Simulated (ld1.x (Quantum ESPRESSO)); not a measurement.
# A TM potential for hafnium, from input to tests

Aim: build the potential from the settings below, then test how well it stands in for the atom: other configurations, scattering, ghost states and the plane-wave cutoff that it needs.

Program: ld1.x (Quantum ESPRESSO) 7.5. Reference atom: LDA (PW92), scalar-relativistic, spherical and spin-unpolarised. All values are calculated.

### Step 1. The design

Typed settings, in words:

```
element                 : hafnium (Hf, Z = 72)
type                    : norm-conserving Troullier–Martins (Kleinman–Bylander form)
frozen core             : [Kr] 4d10 4f14
valence charge          : 12
reference configuration : 5s2 5p6 5d1 6s0 6p0 (charge +3)
partial waves           : 5s (bound): rc 1.50 bohr; 5d (bound): rc 2.65 bohr; 5p (bound): rc 1.90 bohr
local potential         : the p channel
core correction         : not asked for
```

### Step 2. The generation run

File Hf.in:

```
 &input
   title='Hf', zed=72., rel=1, dft='PW', iswitch=3,
   config='[Xe] 4f14 5d1 6s0 6p0',
   nld=3, rlderiv=2.90, eminld=-9.0, emaxld=5.0, deld=0.04
 /
 &inputp
   pseudotype=2, tm=.true., lloc=1,
   nlcc=.false.,
   file_pseudopw='Hf.UPF', file_wfcaegen='ae.wfc', file_wfcncgen='nc.wfc', file_beta='beta', file_chi='chi'
 /
3
5S  1  0   2.00   0.00  1.50  1.50  0.0
5D  3  2   1.00   0.00  2.65  2.65  0.0
5P  2  1   6.00   0.00  1.90  1.90  0.0
 &test
   configts(1)='5s2 5p6 5d1 6s0 6p0'
 /
```

On the command line:

```console
$ ld1.x < Hf.in > Hf.out
```

What the program wrote to Hf.out (without the banner and most projector matrices):

```text
     Program LD1 v.7.5
     --------------------------- All-electron run ----------------------------

     Hf
     scalar relativistic calculation

     atomic number is 72.00
     dft =PW   lsd =0 sic =0 latt =0  beta=0.20 tr2=1.0E-14
     Exchange-correlation= PW
                           (   1   4   0   0   0   0   0)
     mesh =1271 r(mesh) =  99.31870 a.u. xmin = -7.00 dx = 0.01250
     1 Ry =  13.60569312 eV, c = 137.03599908

     n l     nl                  e(Ry)          e(Ha)          e(eV)
     1 0     1S 1( 2.00)     -4796.5096     -2398.2548    -65259.8380
     2 0     2S 1( 2.00)      -822.0585      -411.0293    -11184.6760
     2 1     2P 1( 6.00)      -722.3364      -361.1682     -9827.8876
     3 0     3S 1( 2.00)      -188.8246       -94.4123     -2569.0899
     3 1     3P 1( 6.00)      -159.0382       -79.5191     -2163.8247
     4 0     4S 1( 2.00)       -39.6063       -19.8031      -538.8707
     4 1     4P 1( 6.00)       -29.8304       -14.9152      -405.8637
     3 2     3D 1(10.00)      -123.7247       -61.8624     -1683.3609
     5 0     5S 1( 2.00)        -6.9517        -3.4759       -94.5828
     5 1     5P 1( 6.00)        -4.6159        -2.3079       -62.8020
     4 2     4D 1(10.00)       -17.1976        -8.5988      -233.9855
     4 3     4F 1(14.00)        -3.2719        -1.6359       -44.5159
     5 2     5D 1( 1.00)        -2.0158        -1.0079       -27.4257
     6 0     6S 1( 0.00)        -1.9194        -0.9597       -26.1149
     6 1     6P 1( 0.00)        -1.4143        -0.7072       -19.2426

     final scf error:  3.4E-15 reached in  27 iterations

     Etot =  -30135.107137 Ry,  -15067.553568 Ha, -410009.019934 eV

     Ekin =   33015.133287 Ry,   16507.566644 Ha,  449193.771923 eV
     Encl =  -74224.789374 Ry,  -37112.394687 Ha,-1009879.706344 eV
     Eh   =   11670.216219 Ry,    5835.108110 Ha,  158781.380560 eV
     Exc  =    -595.667270 Ry,    -297.833635 Ha,   -8104.466073 eV

     normalization and overlap integrals

     s(1S/1S) =  1.000000  <r> =   0.0190  <r2> =    0.0005  r(max) =   0.0120
     s(2S/2S) =  1.000000  <r> =   0.0804  <r2> =    0.0076  r(max) =   0.0679
     s(2P/2P) =  1.000000  <r> =   0.0717  <r2> =    0.0063  r(max) =   0.0556
     s(3S/3S) =  1.000000  <r> =   0.2088  <r2> =    0.0499  r(max) =   0.1917
     s(3P/3P) =  1.000000  <r> =   0.2087  <r2> =    0.0505  r(max) =   0.1893
     s(4S/4S) =  1.000000  <r> =   0.4685  <r2> =    0.2479  r(max) =   0.4375
     s(4P/4P) =  1.000000  <r> =   0.4980  <r2> =    0.2823  r(max) =   0.4599
     s(3D/3D) =  1.000000  <r> =   0.1890  <r2> =    0.0419  r(max) =   0.1550
     s(5S/5S) =  1.000000  <r> =   1.1296  <r2> =    1.4345  r(max) =   1.0109
     s(5P/5P) =  1.000000  <r> =   1.3229  <r2> =    1.9819  r(max) =   1.1599
     s(4D/4D) =  1.000000  <r> =   0.5355  <r2> =    0.3328  r(max) =   0.4716
     s(4F/4F) =  1.000000  <r> =   0.6732  <r2> =    0.5833  r(max) =   0.4542
     s(5D/5D) =  1.000000  <r> =   1.9289  <r2> =    4.3010  r(max) =   1.5854
     s(6S/6S) =  1.000000  <r> =   2.7484  <r2> =    8.4194  r(max) =   2.5177
     s(6P/6P) =  1.000000  <r> =   3.3123  <r2> =   12.2572  r(max) =   3.0369

     ------------------------ End of All-electron run ------------------------

     --------------------- Generating NC pseudopotential ---------------------

      Generating local pot.: lloc=1, matching radius rcloc =   1.9000

      Wfc   5S  rcut= 1.489  Using Troullier-Martins method

      Wfc   5D  rcut= 2.647  Using Troullier-Martins method

     ------------------- End of pseudopotential generation -------------------

     [... the all-electron block is printed once more ...]


     Computing logarithmic derivative in   2.90695
     Computing logarithmic derivative in   2.90695
     Computing the partial wave expansion
     R is outside the sphere for l=    0 j= 0.00
       no projector for channel:   1
     R is outside the sphere for l=    2 j= 0.00

     ---------------------- Testing the pseudopotential ----------------------

     Hf
     scalar relativistic calculation

     atomic number is 72.00   valence charge is 12.00
     dft =PW   lsd =0 sic =0 latt =0  beta=0.20 tr2=1.0E-14
     mesh =1271 r(mesh) =  99.31870 xmin = -7.00 dx = 0.01250

     n l     nl             e AE (Ry)        e PS (Ry)    De AE-PS (Ry)
     1 0     5S   1( 2.00)       -6.95171       -6.95172        0.00001
     2 1     5P   1( 6.00)       -4.61586       -4.61587        0.00000
     3 2     5D   1( 1.00)       -2.01575       -2.01575        0.00000
     2 0     6S   1( 0.00)       -1.91941       -1.88913       -0.03028  !
     3 1     6P   1( 0.00)       -1.41430       -1.44089        0.02659  !

     eps = 3.3E-15  iter = 17

     Etot =  -30135.107137 Ry,  -15067.553568 Ha, -410009.019934 eV
     Etotps =   -95.126018 Ry,     -47.563009 Ha,   -1294.255414 eV

     Ekin =      26.572811 Ry,      13.286405 Ha,     361.541509 eV
     Encl =    -166.338123 Ry,     -83.169062 Ha,   -2263.145457 eV
     Ehrt =      54.557599 Ry,      27.278800 Ha,     742.293952 eV
     Ecxc =      -9.801584 Ry,      -4.900792 Ha,    -133.357342 eV
     Epseu=      -0.116721 Ry,      -0.058361 Ha,      -1.588075 eV

     ---------------------- End of pseudopotential test ----------------------
```

Run time: 2.5 s. Hardware: 1 thread of Neoverse-V1, shared host. This counts the later configuration tests of the new file too.

All-electron and pseudo partial waves u(r) = r·R(r), from the program's wave files:

```
r (bohr)    5p AE   5p PS    5d AE   5d PS
   0.132   0.3185  0.0297   0.2169  0.0024
   0.265  -0.1528  0.1161  -0.1407  0.0187
   0.398  -0.5155  0.2486  -0.3387  0.0598
   0.530  -0.2355  0.4096  -0.2331  0.1299
   0.663   0.2362  0.5812  -0.0030  0.2282
   0.795   0.6272  0.7391   0.2323  0.3444
   0.928   0.8743  0.8654   0.4305  0.4674
   1.060   0.9875  0.9430   0.5780  0.5813
   1.193   1.0047  0.9667   0.6802  0.6760
   1.325   0.9602  0.9394   0.7429  0.7429
   1.458   0.8802  0.8725   0.7750  0.7811
   1.590   0.7844  0.7827   0.7832  0.7926
   1.723   0.6836  0.6835   0.7734  0.7826
   1.855   0.5868  0.5868   0.7505  0.7574
   1.988   0.4965  0.4965   0.7180  0.7221
   2.120   0.4164  0.4164   0.6795  0.6813
   2.252   0.3461  0.3461   0.6370  0.6376
   2.385   0.2852  0.2852   0.5920  0.5921
   2.518   0.2335  0.2335   0.5464  0.5464
   2.650   0.1904  0.1904   0.5016  0.5016
   2.782   0.1545  0.1545   0.4580  0.4580
   2.915   0.1247  0.1247   0.4159  0.4159
   3.048   0.1003  0.1003   0.3760  0.3760
   3.180   0.0805  0.0805   0.3388  0.3388
   3.312   0.0644  0.0644   0.3043  0.3043
   3.445   0.0513  0.0513   0.2721  0.2721
```

(Continued in part 2 of 2.)
